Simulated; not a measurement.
# Be2AgS3: a trial structure relaxed, part 2 of 3

Where does this trial cell of Be2AgS3 go when cell and atoms are let free?

DFT PBE, scalar-relativistic, plane waves, PAW. The steps go on from the part before.

## Step 4: Rough relaxation on the coarse mesh

Input file input.yaml:

```yaml
crystal:
  lattice:
    - [3.44311256, 0.0, 0.0]
    - [-1.72155628, 2.98182295, 0.0]
    - [0.0, 0.0, 8.4338689]
  atoms:
    - { symbol: Be, position: [0.33333333, 0.66666667, 0.66666667] }
    - { symbol: Be, position: [0.66666667, 0.33333333, 0.33333333] }
    - { symbol: Ag, position: [0.0, 0.0, 0.0] }
    - { symbol: S, position: [0.0, 0.0, 0.5] }
    - { symbol: S, position: [0.33333333, 0.66666667, 0.16666667] }
    - { symbol: S, position: [0.66666667, 0.33333333, 0.83333333] }
basis:
  ecutwfc: 420
kpoints:
  mp_grid: { grid: [6, 6, 2] }
hamiltonian:
  xc: pbe
scf:
  occupations: { method: gaussian, width: 0.1 }
  lower_state_search: "off"
output:
  forces: true
  stress: true
  eigenvalues: true
relax:
  adjacent_minimum: "off"
  f_tol: 0.04
  max_steps: 70
  cell: { stress_tol: 0.4 }
```

The run is started by

```bash
$ dft run input.yaml --threads 1 --pin off --max-ram 2560MiB --backend cpu --events-out ev --progress --plain --runs-dir out
```

Standard output:

```text
Warning: RAYON_NUM_THREADS=1 ignored (pool sized by the plan → 1); use --threads N
Engine: dft, x86_64-unknown-linux-gnu
Pseudopotentials: kind: paw
Pseudopotential: Be, paw, valence charge 2, recommended cutoff 420 eV (normal), Be.paw
Pseudopotential: Ag, paw, valence charge 19, recommended cutoff 420 eV (normal), Ag.paw
Pseudopotential: S, paw, valence charge 6, recommended cutoff 420 eV (normal), S.paw
Functional definition: PBE
  parameter kappa = 0.804
  parameter beta = 0.06672455060314922
  exchange = pbe_x(kappa = kappa, mu = beta*pi^2/3)
  correlation = pbe_c(beta = beta)
Crystal: 6 atoms, lattice volume = 86.588 Å³
Basis set: ecut = 420 eV, 1661 PW (Γ), exchange–correlation on 48×48×120 points (8 copies of the dense FFT grid, shifted against one another)
Bands: 27, of which v1, the nominal top of the filled ones, is band 21 counted from 1 (20 counted from 0)
Symmetry: 12 space group operations
Space group: P-3m1 (ITA 164), of the structure as read, at distance tolerance 4.4e-5 Å
k-points: 14 of 72
Non-local potential: Be, projectors of the file, l = 0: 2, l = 1: 2, l = 2: 1
Non-local potential: Ag, projectors of the file, l = 0: 3, l = 1: 2, l = 2: 2, l = 3: 1
Non-local potential: S, projectors of the file, l = 0: 2, l = 1: 2, l = 2: 2
PAW form: soft (Blöchl's): semilocal exchange-correlation on the pseudo side does not see the compensation charge
PAW one-centre angular grid: Be, 110 points (default); XC on 64 Gauss nodes
PAW one-centre angular grid: Ag, 590 points (default); XC on 64 Gauss nodes
PAW one-centre angular grid: S, 110 points (default); XC on 64 Gauss nodes
Initial density: superposition of atomic densities (neutral atoms: chi_scale 0, normalization atom), corrected by the library's trained network
Initial wavefunctions: pseudopotential atomic-orbital guess
Functional: x = pbe(κ = 0.804, μ = 0.2195149727645171), c = pbe(β = 0.06672455060314922)
SCF iter   1: F=—  HF=-10482.810664 eV  |F-HF|=—  |Δ(HF+E_count)|=         —  Δρ=5.37e-3  dr2=4.27e-2  ethr=1.77e-3  ⟨swp⟩=5.6  Hψ=1746  notcnv=0
preconditioner: auto → Resta (q_TF=auto, 2.409 Å⁻¹)  ε∞=6.4  [insulator: Δε(μ)=0.153 eV  Ē_g=9.872 eV  σ=0.100 eV  W_gap=0.70  n_scr=24 (ndim 8)  ℏωp=22.9 eV  f_vac=0.000  D(μ)=1.96/eV (n_scr^D=4)  ε∞_Penn≈6.4]
SCF iter   2: F=—  HF=-10482.803774 eV  |F-HF|=—  |Δ(HF+E_count)|=   6.89e-3  Δρ=2.44e-3  dr2=7.17e-3  ethr=1.04e-4  ⟨swp⟩=1.0  Hψ=490  notcnv=0
SCF iter   3: F=—  HF=-10482.802160 eV  |F-HF|=—  |Δ(HF+E_count)|=   1.61e-3  Δρ=5.43e-4  dr2=4.63e-4  ethr=1.75e-5  ⟨swp⟩=2.8  Hψ=568  notcnv=0
SCF iter   4: F=—  HF=-10482.802077 eV  |F-HF|=—  |Δ(HF+E_count)|=   8.34e-5  Δρ=1.72e-4  dr2=4.74e-5  ethr=1.13e-6  ⟨swp⟩=2.3  Hψ=543  notcnv=0
SCF iter   5: F=—  HF=-10482.802118 eV  |F-HF|=—  |Δ(HF+E_count)|=   4.15e-5  Δρ=3.53e-5  dr2=1.19e-6  ethr=1.16e-7  ⟨swp⟩=2.2  Hψ=496  notcnv=0
SCF iter   6: F=—  HF=-10482.802118 eV  |F-HF|=—  |Δ(HF+E_count)|=   2.00e-7  Δρ=1.06e-5  dr2=1.32e-7  ethr=2.44e-10  ⟨swp⟩=9.1  Hψ=1844  notcnv=0
SCF iter   7: F=-10482.802118 eV  HF=-10482.802118 eV  |F-HF|=9.46e-10  |Δ(HF+E_count)|=   1.59e-8  Δρ=2.85e-6  dr2=8.06e-9  ethr=2.44e-10  ⟨swp⟩=4.0  Hψ=1171  notcnv=0
SCF 1 converged in 7 iterations: F = -10482.802118 eV  dr2 = 8.06e-9
relax step   1: F+E_penalty+E_count = -10482.80211783 eV  Δ(F+E_penalty+E_count) = +0.000e0 eV  max|allowed force component| = 2.953e0 eV/Å  Δτ_max = 0.0000 Å  P = +4.462 GPa  Ω = 86.588 Å³  (7 SCF iters, dr2 threshold 1.00e-7 eV, accepted)
Crystal: 6 atoms, lattice volume = 86.299 Å³
Initial density: handed on by an earlier stage of this run
Initial wavefunctions: those handed on with the density
iter 1 solved again at ethr=3.22e-4 eV; its pass at ethr=3.10e-3 eV (dr2=1.32e-1 eV) is discarded
SCF iter   1: F=—  HF=-10483.618478 eV  |F-HF|=—  |Δ(HF+E_count)|=         —  Δρ=9.95e-3  dr2=1.39e-1  ethr=3.22e-4  ⟨swp⟩=1.0  Hψ=1984  notcnv=0
preconditioner: auto → Kerker (q_TF=auto, 2.410 Å⁻¹)  [metal: Δε(μ)=0.042 eV  Ē_g=9.788 eV  σ=0.100 eV  W_gap=0.23  n_scr=24 (ndim 8)  ℏωp=23.0 eV  f_vac=0.000  D(μ)=4.71/eV (n_scr^D=50)]
SCF iter   2: F=—  HF=-10483.597811 eV  |F-HF|=—  |Δ(HF+E_count)|=   2.07e-2  Δρ=4.36e-3  dr2=2.85e-2  ethr=3.22e-4  ⟨swp⟩=2.4  Hψ=547  notcnv=0
SCF iter   3: F=—  HF=-10483.594277 eV  |F-HF|=—  |Δ(HF+E_count)|=   3.53e-3  Δρ=2.08e-3  dr2=1.08e-2  ethr=6.95e-5  ⟨swp⟩=1.0  Hψ=418  notcnv=0
SCF iter   4: F=—  HF=-10483.592533 eV  |F-HF|=—  |Δ(HF+E_count)|=   1.74e-3  Δρ=6.14e-4  dr2=1.78e-3  ethr=2.65e-5  ⟨swp⟩=1.6  Hψ=431  notcnv=0
SCF iter   5: F=—  HF=-10483.592183 eV  |F-HF|=—  |Δ(HF+E_count)|=   3.51e-4  Δρ=3.41e-4  dr2=3.11e-4  ethr=4.34e-6  ⟨swp⟩=2.0  Hψ=533  notcnv=0
SCF iter   6: F=—  HF=-10483.592089 eV  |F-HF|=—  |Δ(HF+E_count)|=   9.40e-5  Δρ=7.12e-5  dr2=1.59e-5  ethr=7.58e-7  ⟨swp⟩=2.0  Hψ=444  notcnv=0
SCF iter   7: F=—  HF=-10483.592087 eV  |F-HF|=—  |Δ(HF+E_count)|=   1.96e-6  Δρ=2.78e-5  dr2=6.34e-7  ethr=3.88e-8  ⟨swp⟩=2.1  Hψ=441  notcnv=0
SCF iter   8: F=-10483.592086 eV  HF=-10483.592086 eV  |F-HF|=4.51e-10  |Δ(HF+E_count)|=   7.54e-8  Δρ=5.62e-6  dr2=3.28e-8  ethr=1.46e-9  ⟨swp⟩=6.9  Hψ=1514  notcnv=0
SCF 2 converged in 8 iterations: F = -10483.592086 eV  dr2 = 3.28e-8
relax step   2: F+E_penalty+E_count = -10483.59208650 eV  Δ(F+E_penalty+E_count) = -7.900e-1 eV  max|allowed force component| = 1.280e0 eV/Å  Δτ_max = 0.1949 Å  P = +0.992 GPa  Ω = 86.299 Å³  energy of the carried Pulay correction = +4.929e-5 eV  (8 SCF iters, dr2 threshold 6.00e-7 eV, accepted)
Crystal: 6 atoms, lattice volume = 84.862 Å³
Basis set: ecut = 420 eV, 1685 PW (Γ), exchange–correlation on 48×48×120 points (8 copies of the dense FFT grid, shifted against one another)
iter 1 solved again at ethr=4.41e-4 eV; its pass at ethr=3.10e-3 eV (dr2=1.81e-1 eV) is discarded
SCF iter   1: F=—  HF=-10484.001802 eV  |F-HF|=—  |Δ(HF+E_count)|=         —  Δρ=1.23e-2  dr2=1.82e-1  ethr=4.41e-4  ⟨swp⟩=1.0  Hψ=2159  notcnv=0
preconditioner: auto → Kerker (q_TF=auto, 2.417 Å⁻¹)  [metal: Δε(μ)=0.033 eV  Ē_g=9.860 eV  σ=0.100 eV  W_gap=0.19  n_scr=24 (ndim 8)  ℏωp=23.2 eV  f_vac=0.000  D(μ)=3.22/eV (n_scr^D=36)]
SCF iter   2: F=—  HF=-10483.972864 eV  |F-HF|=—  |Δ(HF+E_count)|=   2.89e-2  Δρ=5.89e-3  dr2=5.02e-2  ethr=4.41e-4  ⟨swp⟩=1.1  Hψ=380  notcnv=0
SCF iter   3: F=—  HF=-10483.963497 eV  |F-HF|=—  |Δ(HF+E_count)|=   9.37e-3  Δρ=1.44e-3  dr2=5.86e-3  ethr=1.22e-4  ⟨swp⟩=1.8  Hψ=517  notcnv=0
SCF iter   4: F=—  HF=-10483.962677 eV  |F-HF|=—  |Δ(HF+E_count)|=   8.21e-4  Δρ=4.61e-4  dr2=8.41e-4  ethr=1.43e-5  ⟨swp⟩=1.0  Hψ=431  notcnv=0
SCF iter   5: F=—  HF=-10483.962550 eV  |F-HF|=—  |Δ(HF+E_count)|=   1.26e-4  Δρ=1.77e-4  dr2=1.19e-4  ethr=2.05e-6  ⟨swp⟩=2.0  Hψ=504  notcnv=0
SCF iter   6: F=—  HF=-10483.962431 eV  |F-HF|=—  |Δ(HF+E_count)|=   1.20e-4  Δρ=4.77e-5  dr2=3.70e-6  ethr=2.89e-7  ⟨swp⟩=1.9  Hψ=401  notcnv=0
SCF iter   7: F=-10483.962430 eV  HF=-10483.962430 eV  |F-HF|=1.64e-7  |Δ(HF+E_count)|=   3.76e-7  Δρ=1.13e-5  dr2=2.87e-7  ethr=1.46e-9  ⟨swp⟩=7.1  Hψ=1646  notcnv=0
SCF 3 converged in 7 iterations: F = -10483.962430 eV  dr2 = 2.87e-7
relax step   3: F+E_penalty+E_count = -10483.96243014 eV  Δ(F+E_penalty+E_count) = -3.703e-1 eV  max|allowed force component| = 2.730e-1 eV/Å  Δτ_max = 0.1708 Å  P = +1.526 GPa  Ω = 84.862 Å³  energy of the carried Pulay correction = +2.966e-4 eV  (7 SCF iters, dr2 threshold 6.00e-7 eV, accepted)
[... 12 lines left out ...]
relax step   4: F+E_penalty+E_count = -10484.02138664 eV  Δ(F+E_penalty+E_count) = -5.896e-2 eV  max|allowed force component| = 1.074e-1 eV/Å  Δτ_max = 0.0545 Å  P = -0.498 GPa  Ω = 86.945 Å³  energy of the carried Pulay correction = -6.057e-5 eV  (7 SCF iters, dr2 threshold 6.00e-7 eV, accepted)
[... 11 lines left out ...]
relax step   5: F+E_penalty+E_count = -10484.02405141 eV  Δ(F+E_penalty+E_count) = -2.665e-3 eV  max|allowed force component| = 4.941e-2 eV/Å  Δτ_max = 0.0164 Å  P = +0.513 GPa  Ω = 86.242 Å³  energy of the carried Pulay correction = +5.911e-5 eV  (7 SCF iters, dr2 threshold 6.00e-7 eV, accepted)
[... 11 lines left out ...]
relax step   6: F+E_penalty+E_count = -10484.02665247 eV  Δ(F+E_penalty+E_count) = -2.601e-3 eV  max|allowed force component| = 3.090e-2 eV/Å  Δτ_max = 0.0195 Å  P = +0.078 GPa  Ω = 86.783 Å³  energy of the carried Pulay correction = -3.300e-5 eV  (6 SCF iters, dr2 threshold 6.00e-7 eV, accepted)
[... 12 lines left out ...]
relax step   7: F+E_penalty+E_count = -10484.02739157 eV  Δ(F+E_penalty+E_count) = -7.391e-4 eV  max|allowed force component| = 1.210e-2 eV/Å  Δτ_max = 0.0167 Å  P = -0.011 GPa  Ω = 87.038 Å³  energy of the carried Pulay correction = -7.621e-5 eV  (8 SCF iters, accepted)
Basis set: ecut = 420 eV, 1735 PW (Γ), exchange–correlation on 48×48×128 points (8 copies of the dense FFT grid, shifted against one another)
Initial wavefunctions: pseudopotential atomic-orbital guess (no wavefunctions were taken with the density)
iter 1 solved again at ethr=3.51e-6 eV; its pass at ethr=3.10e-3 eV (dr2=1.44e-3 eV) is discarded
SCF iter   1: F=—  HF=-10484.027828 eV  |F-HF|=—  |Δ(HF+E_count)|=         —  Δρ=1.80e-4  dr2=1.89e-6  ethr=3.51e-6  ⟨swp⟩=2.1  Hψ=2474  notcnv=0
eigensolver tolerance schedule: the retry pair's looser diagonalisation over-reported the residual by 761.25 of it (diagonalisation noise at 6.36 of the residual, at the tolerance the schedule requests for it); recorded, not acted on — ethr = c·dr2/N_el stays at c = 1.0e-1
preconditioner: auto → Kerker (q_TF=auto, 2.407 Å⁻¹)  [metal: Δε(μ)=0.014 eV  Ē_g=9.715 eV  σ=0.100 eV  W_gap=0.08  n_scr=24 (ndim 8)  ℏωp=22.9 eV  f_vac=0.000  D(μ)=3.48/eV (n_scr^D=36)]
SCF iter   2: F=—  HF=-10484.028006 eV  |F-HF|=—  |Δ(HF+E_count)|=   1.77e-4  Δρ=9.24e-5  dr2=5.23e-7  ethr=4.61e-9  ⟨swp⟩=2.0  Hψ=659  notcnv=0
SCF iter   3: F=—  HF=-10484.028031 eV  |F-HF|=—  |Δ(HF+E_count)|=   2.48e-5  Δρ=6.59e-6  dr2=7.31e-9  ethr=1.28e-9  ⟨swp⟩=2.0  Hψ=633  notcnv=0
iter 4 did not close the SCF: its close was put off for the readings that it lacked (scf_convergence_deferred on its scf_iter line)
SCF iter   4: F=-10484.028031 eV  HF=-10484.028031 eV  |F-HF|=3.20e-10  |Δ(HF+E_count)|=   6.77e-8  Δρ=1.28e-6  dr2=8.60e-10  ethr=1.78e-11  ⟨swp⟩=2.0  Hψ=639  notcnv=0
iter 5 did not close the SCF: its close was put off for the readings that it lacked (scf_convergence_deferred on its scf_iter line)
SCF iter   5: F=-10484.028031 eV  HF=-10484.028031 eV  |F-HF|=1.82e-12  |Δ(HF+E_count)|=  7.17e-10  Δρ=2.27e-7  dr2=2.62e-11  ethr=2.10e-12  ⟨swp⟩=2.1  Hψ=601  notcnv=0
SCF iter   6: F=-10484.028031 eV  HF=-10484.028031 eV  |F-HF|=1.82e-12  |Δ(HF+E_count)|=    0.00e0  Δρ=6.55e-8  dr2=4.10e-12  ethr=1.00e-12  ⟨swp⟩=1.9  Hψ=996  notcnv=0
SCF 8 converged in 6 iterations: F = -10484.028031 eV  dr2 = 4.10e-12
relax step   8: F+E_penalty+E_count = -10484.02803063 eV  Δ(F+E_penalty+E_count) = -6.391e-4 eV  max|allowed force component| = 1.216e-2 eV/Å  Δτ_max = 0.0000 Å  P = +0.002 GPa  Ω = 87.038 Å³  stress off target by 1.17e-2 GPa  SCF on the basis re-selected at this cell (its energy is not comparable with the rows above)  (6 SCF iters)
basis re-selected at this cell: Δ(F+E_penalty+E_count) = -6.391e-4 eV, ΔP = +0.013 GPa vs the last step (what re-selecting the basis moved, of the pressure what is left beyond the Pulay correction that the steps carried, after the strain that the cell walked since its last selection, with what the two solves' SCF thresholds leave and, on support functions, any second-order correction that the steps lacked; it is no measure of the basis error at this ecutwfc). The dense FFT grid was sized anew with the basis: this SCF ran on 24×24×64 points, the steps before it on 24×24×60, so part of this shift can come from that change (see relax.cell in the input reference). This SCF's stress stands 1.17e-2 GPa from its target on what of the cell is left free (relax.cell.stress_tol is 4.00e-1 GPa) and its largest allowed force component is 1.22e-2 eV/Å (relax.f_tol is 4.00e-2 eV/Å): within both
SCF converged after 6 iterations
Free energy (F): -10484.028031 eV
Harris-Foulkes:  -10484.028031 eV  (|F-HF|=1.82e-12)
Internal energy: -10484.010648 eV  (E = F + TS)
E sigma→0 (E₀):  -10484.019339 eV
Entropy (-TS):   -0.017383 eV (-2.897 meV/atom)
Fermi energy:    8.938986 eV
--- Per-component energies (eV) ---
  E_band       = -304.070617
  E_kinetic    = 886.736572
  E_local      = -4598.959932  (includes V_loc(G=0)·N_el)
  E_nonlocal   = 176.351977
  E_hartree    = 2100.089458
  E_xc         = -514.118226
  E_vxc        = -536.927465  (∫ρ·V_xc dr)
  E_paw        = -5823.404904  (= ΣΔE_a)
  E_vpaw       = -431.451111  (= ΣTr[D̂ρ^β])
  E_aug_tail   = 0.000320  (compensation charges beyond the density's cutoff)
  E_ewald      = -2710.705912
  E_smearing   = -0.017383  (= −TS)
  E_closure    = -0.000000  (closes the sum)
  Σ components = -10484.028031   (vs F -10484.028031, Δ=0.00e0)
--- Forces (eV/Å), atoms counted from 1 ---
  atom   1  Be     0.00000000    -0.00000000     0.01216214
  atom   2  Be    -0.00000000     0.00000000    -0.01216214
  atom   3  Ag     0.00000000     0.00000000     0.00000000
  atom   4  S      0.00000000     0.00000000     0.00000000
  atom   5  S      0.00000000    -0.00000000     0.00678441
  atom   6  S     -0.00000000     0.00000000    -0.00678441
  max |Σ_I F_I| component: 6.94e-18 eV/Å
--- Stress (GPa, compression-positive) ---
        0.008585      -0.000000      -0.000000
       -0.000000       0.008585       0.000000
        0.000000       0.000000      -0.011743
  P = ⅓ Tr σ = 0.0018 GPa (0.018 kbar)
--- Band table (eV; the first three rows and the last of 14) ---
  k-point 0: bands = ["-82.0508", "-45.5647", "-45.5444", "-45.5444", "-5.5480", "-4.7133", "-3.8003", "3.3028", "3.5741", "5.1705", "5.1705", "5.3240", "5.6748", "5.6748", "8.1671", "8.6380", "8.6380", "8.9291", "8.9291", "8.9549", "8.9549", "11.8166", "13.9110", "14.4584", "14.4584", "14.5646", "15.5886"]
  k-point 1: bands = ["-82.0508", "-45.5647", "-45.5443", "-45.5443", "-5.4751", "-4.9023", "-3.6435", "2.4227", "4.8102", "5.1708", "5.1708", "5.6745", "5.6745", "5.7170", "6.8897", "8.6185", "8.6185", "8.8945", "8.8945", "9.0177", "9.0177", "12.8753", "13.7516", "14.2455", "14.2455", "15.0688", "15.1230"]
  k-point 2: bands = ["-82.0505", "-45.5640", "-45.5503", "-45.5459", "-5.2064", "-4.4228", "-3.5164", "3.4177", "3.9303", "5.0848", "5.2547", "5.3105", "5.5600", "5.6086", "6.6372", "7.1086", "7.7428", "7.7550", "8.4007", "8.6974", "9.2208", "12.0005", "13.4018", "14.9712", "14.9778", "15.8758", "16.1860"]
  k-point 13: bands = ["-82.0493", "-45.5617", "-45.5611", "-45.5611", "-2.9861", "-2.9861", "-2.7864", "3.3222", "3.4485", "3.4485", "4.0039", "4.0039", "4.8486", "5.2643", "5.2643", "5.7877", "6.2149", "6.2149", "7.7016", "7.7016", "7.7625", "13.1114", "13.8011", "13.8011", "14.3265", "14.5503", "14.5503"]
--- Relaxed structure (7 steps of the walk, 7 accepted, 1 SCFs on fresh bases) ---
  F+E_penalty+E_count = -10484.02803063 eV   max|allowed force component| = 1.216e-2 eV/Å   (the final SCF, on the basis selected at the relaxed cell)
  cell:  # Å, volume = 87.0376 Å³
    - [3.303890043470853, -6.515829312894275e-32, 1.9591730367176505e-17]
    - [-1.6519450217354266, 2.8612527089562323, -9.795865183588206e-18]
    - [4.798974254380642e-17, 2.986179639032163e-32, 9.207146206238408]
  atoms:
    - { symbol: Be, position: [0.3333333333333333, 0.6666666666666666, 0.6659825828901399] }
    - { symbol: Be, position: [0.6666666666666666, 0.3333333333333333, 0.33401741710986027] }
    - { symbol: Ag, position: [1.0312553595517159e-32, 2.2498953949137751e-32, -6.1705612093761865e-19] }
    - { symbol: S, position: [0.0, -2.1531912926942403e-32, 0.5] }
    - { symbol: S, position: [0.3333333333333333, 0.6666666666666666, 0.2178207414553308] }
    - { symbol: S, position: [0.6666666666666666, 0.3333333333333333, 0.7821792585446693] }
```

Run time: 35 s. Hardware: 1 thread of Intel Xeon at 2.50GHz (Skylake/Cascade Lake), shared host; peak memory 0.39 GiB.

The steps of the relaxation:

| step | energy from step 1 (eV/cell) | largest force component (eV/Å) | pressure (GPa) | volume (Å³) |
| --- | --- | --- | --- | --- |
| 1 | 0.0000 | 2.9528 | 4.46 | 86.59 |
| 2 | -0.7900 | 1.2798 | 0.99 | 86.30 |
| 3 | -1.1603 | 0.2730 | 1.53 | 84.86 |
| 4 | -1.2193 | 0.1074 | -0.50 | 86.95 |
| 5 | -1.2219 | 0.0494 | 0.51 | 86.24 |
| 6 | -1.2245 | 0.0309 | 0.08 | 86.78 |
| 7 | -1.2253 | 0.0121 | -0.01 | 87.04 |
| 8 | -1.2259 | 0.0122 | 0.00 | 87.04 |

Step 1 is the start. Step 8 repeats the geometry before it on a plane-wave basis chosen anew for that cell, so its energy need not be comparable with the rows above.

|  | before | after | change |
| --- | --- | --- | --- |
| a (Å) | 3.443 | 3.304 | -4.0 % |
| b (Å) | 3.443 | 3.304 | -4.0 % |
| c (Å) | 8.434 | 9.207 | +9.2 % |
| volume (Å³/atom) | 14.43 | 14.51 | +0.5 % |
| shortest distance (Å) | 2.435 | 2.187 | -10.2 % |
| space group (0.01 Å) | P-3m1 | P-3m1 | same |

Forces and stress were held to the start's 12 operations: a distortion of lower symmetry was not tested.

## Step 5: Spin check on a coarse mesh

Input file input.yaml:

```yaml
crystal:
  lattice:
    - [3.3038900435, 0.0, 0.0]
    - [-1.6519450217, 2.861252709, 0.0]
    - [0.0, 0.0, 9.2071462062]
  atoms:
    - { symbol: Be, position: [0.3333333333, 0.6666666667, 0.6659825829] }
    - { symbol: Be, position: [0.6666666667, 0.3333333333, 0.3340174171] }
    - { symbol: Ag, position: [0.0, 0.0, 0.0], spin: 1.0 }
    - { symbol: S, position: [0.0, 0.0, 0.5] }
    - { symbol: S, position: [0.3333333333, 0.6666666667, 0.2178207415] }
    - { symbol: S, position: [0.6666666667, 0.3333333333, 0.7821792585] }
basis:
  ecutwfc: 420
kpoints:
  mp_grid: { grid: [6, 6, 2] }
hamiltonian:
  xc: pbe
scf:
  occupations: { method: gaussian, width: 0.1 }
  lower_state_search: "off"
output:
  forces: true
  stress: true
  eigenvalues: true
  populations: true
magnetization:
  spin_polarized: true
```

The run is started by

```bash
$ dft run input.yaml --threads 1 --pin off --max-ram 2560MiB --backend cpu --events-out ev --progress --plain --runs-dir out
```

Standard output, cut to the lines that bear on the results:

```text
[...]
SCF converged after 16 iterations
Magnetization: 0.0000 μB (20.5000 up, 20.5000 down)
Absolute magnetization: 0.0000 μB (∫|ρ↑−ρ↓|, with the PAW one-centre terms)
Spin contamination: 0.0000 ħ² per cell (⟨S²⟩ above its minimum at these occupations)
[...]
       -0.000000       0.000000      -0.011738
  P = ⅓ Tr σ = 0.0018 GPa (0.018 kbar)
--- Band table (eV; the first three rows and the last of 28) ---
[... band rows left out ...]
[...]
--- Löwdin populations: 6 sites ---
  site symbol       q [e]    m [muB]
     0     Be      0.5945    -0.0000
     1     Be      0.5945    -0.0000
     2     Ag     18.4134     0.0000
     3      S      6.8493     0.0000
     4      S      6.8756     0.0000
     5      S      6.8756     0.0000
  spilling = 0.019442 (of n_electrons = 41.000000)
```

Run time: 12 s. Hardware: 1 thread of Intel Xeon at 2.50GHz (Skylake/Cascade Lake), shared host; peak memory 0.41 GiB.

Per atom:

```
atom  Löwdin electrons
 Be1              0.59
 Be2              0.59
 Ag3             18.41
  S4              6.85
  S5              6.88
  S6              6.88
```

The Löwdin counts miss 0.80 of the 41 electrons, which the atomic orbitals do not span, so they are no charges.

The same cell is solved with trial moments on Ag. The largest site moment that stays is 0.00 μB and the cell's total 0.00 μB. The workflow keeps spin only above 0.25 μB on a site, so the next run goes without spin.

(Part 2 of 3 ends here.)
